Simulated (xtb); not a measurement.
**SnN2H4 (Sn(NH2)2): GFN1-xTB**

We compute a geometry optimisation of SnN2H4 (Sn(NH2)2). 

The results are computed with xtb 6.7.1 later snapshot.

## 1. Starting point

SnN2H4: 7 atoms, total charge 0, spin state singlet. As SMILES, `[NH2][Sn][NH2]`. All atoms were displaced at random from a relaxed shape. The run starts from this shape.

Bond lengths: Sn1–N2 2.124 Å, Sn1–N5 2.021 Å, N2–H3 0.981 Å, N2–H4 1.079 Å, N5–H6 1.039 Å, N5–H7 0.924 Å. Angles: N2–Sn1–N5 93.1°, Sn1–N2–H3 120.6°, Sn1–N2–H4 118.1°, Sn1–N5–H6 120.0°, Sn1–N5–H7 134.4°, H3–N2–H4 120.1°, H6–N5–H7 105.6°.

## 2. A geometry optimisation at GFN1-xTB

Contents of start.xyz:

```xyz
7
Sn(NH2)2
Sn    -0.01167000     0.64840000    -1.28279000
N      1.56042000     0.00960000    -0.00618000
H      2.49007000     0.00818000    -0.32039000
H      1.29676000    -0.49864000     0.90866000
N     -1.44783000     0.03472000    -0.00026000
H     -2.44873000     0.19161000    -0.22881000
H     -1.44334000    -0.39143000     0.81992000
```

Launch:

```bash
xtb start.xyz --opt extreme --gfn 1 -c 0 > out.txt
```

What it wrote:

```text
* xtb version 6.7.1
[...]
          :  # basis functions                  26          :
[...]
          :  # electrons                        18          :
[...]
          :  Hamiltonian                  GFN1-xTB          :
[...]
          :  net charge                          0          :
          :  unpaired electrons                  0          :
[...]
   *** convergence criteria satisfied after 11 iterations ***
[...]
   *** GEOMETRY OPTIMIZATION CONVERGED AFTER 14 ITERATIONS ***
[...]
   *** convergence criteria satisfied after 3 iterations ***
[...]
         ::                     SUMMARY                     ::
         :::::::::::::::::::::::::::::::::::::::::::::::::::::
         :: total energy             -11.074566509883 Eh    ::
         :: gradient norm              0.000011274366 Eh/a0 ::
         :: HOMO-LUMO gap              3.326629759565 eV    ::
         ::.................................................::
         :: SCC energy               -11.157976114865 Eh    ::
         :: -> electrostatic           0.051311083461 Eh    ::
         :: repulsion energy           0.085225529229 Eh    ::
         :: dispersion energy         -0.001815924246 Eh    ::
         :: halogen bond corr.         0.000000000000 Eh    ::
         :: add. restraining           0.000000000000 Eh    ::
         :: total charge              -0.000000000000 e     ::
         :::::::::::::::::::::::::::::::::::::::::::::::::::::
[...]
         9        2.0000           -0.3656506              -9.9499 (HOMO)
        10                         -0.2433992              -6.6232 (LUMO)
[...]
     #   Z sym  total        # sym  WBO       # sym  WBO       # sym  WBO
 ---------------------------------------------------------------------------
     1  50      2.388 --     5      1.184     2      1.184
     2   7      3.134 --     1      1.184     3      0.957     4      0.951
     3   1      0.969 --     2      0.957
     4   1      0.962 --     2      0.951
     5   7      3.134 --     1      1.184     6      0.957     7      0.951
     6   1      0.969 --     5      0.957
     7   1      0.962 --     5      0.951
 ---------------------------------------------------------------------------
[...]
          | TOTAL ENERGY              -11.074566509883 Eh   |
          | GRADIENT NORM               0.000011274366 Eh/α |
          | HOMO-LUMO GAP               3.326629759565 eV   |
           -------------------------------------------------
[...]
```

Standard error:

```text
normal termination of xtb
```

It also wrote xtbopt.xyz:

```text
7
 energy: -11.074566509883 gnorm: 0.000011274366 xtb: 6.7.1
Sn           0.01868334274527        0.66297292498503       -1.32521405747839
N            1.47075260376106       -0.04069537265452       -0.03349356181352
H            2.45289763300123        0.02169261078376       -0.22325078159940
H            1.32930074430053       -0.48516420117198        0.85406979942535
N           -1.47154659064308        0.05650637397575       -0.02770750622464
H           -2.44816045757522        0.18393252784289       -0.21342478063516
H           -1.35624727558981       -0.39680486376094        0.85917088832575
```

Run time: 0.05 s. Hardware: 1 thread of Arm Neoverse V2, shared host.

Steps, from the record of the run:

```csv
step,energy from the first frame kept (eV)
0,0.0000
1,-0.4025
2,-0.4323
3,-0.4350
4,-0.4354
5,-0.4370
6,-0.4374
7,-0.4376
8,-0.4377
9,-0.4378
10,-0.4378
11,-0.4378
12,-0.4378
13,-0.4378
```

After the run. Bond lengths: Sn1–N2 2.067 Å, Sn1–N5 2.067 Å, N2–H3 1.002 Å, N2–H4 1.003 Å, N5–H6 1.002 Å, N5–H7 1.003 Å. Angles: N2–Sn1–N5 90.8°, Sn1–N2–H3 123.3°, Sn1–N2–H4 127.2°, Sn1–N5–H6 123.3°, Sn1–N5–H7 127.2°, H3–N2–H4 109.5°, H6–N5–H7 109.5°.

## 3. Results

At GFN1-xTB:

| quantity | value |
| --- | --- |
| total energy at the end | -11.07457 Eh |
| dipole moment | 2.17 D |
| HOMO energy | -9.95 eV |
| LUMO energy | -6.62 eV |
| HOMO–LUMO gap | 3.33 eV |
| dispersion energy | -4.77 kJ/mol |

At the final geometry: Bond lengths: Sn1–N2 2.067 Å, Sn1–N5 2.067 Å, N2–H3 1.002 Å, N2–H4 1.003 Å, N5–H6 1.002 Å, N5–H7 1.003 Å. Angles: N2–Sn1–N5 90.8°, Sn1–N2–H3 123.3°, Sn1–N2–H4 127.2°, Sn1–N5–H6 123.3°, Sn1–N5–H7 127.2°, H3–N2–H4 109.5°, H6–N5–H7 109.5°. The optimisation took 14 steps and changed the energy by -0.438 eV. Mulliken charges run from -0.57 on N2 to +0.41 on Sn1.
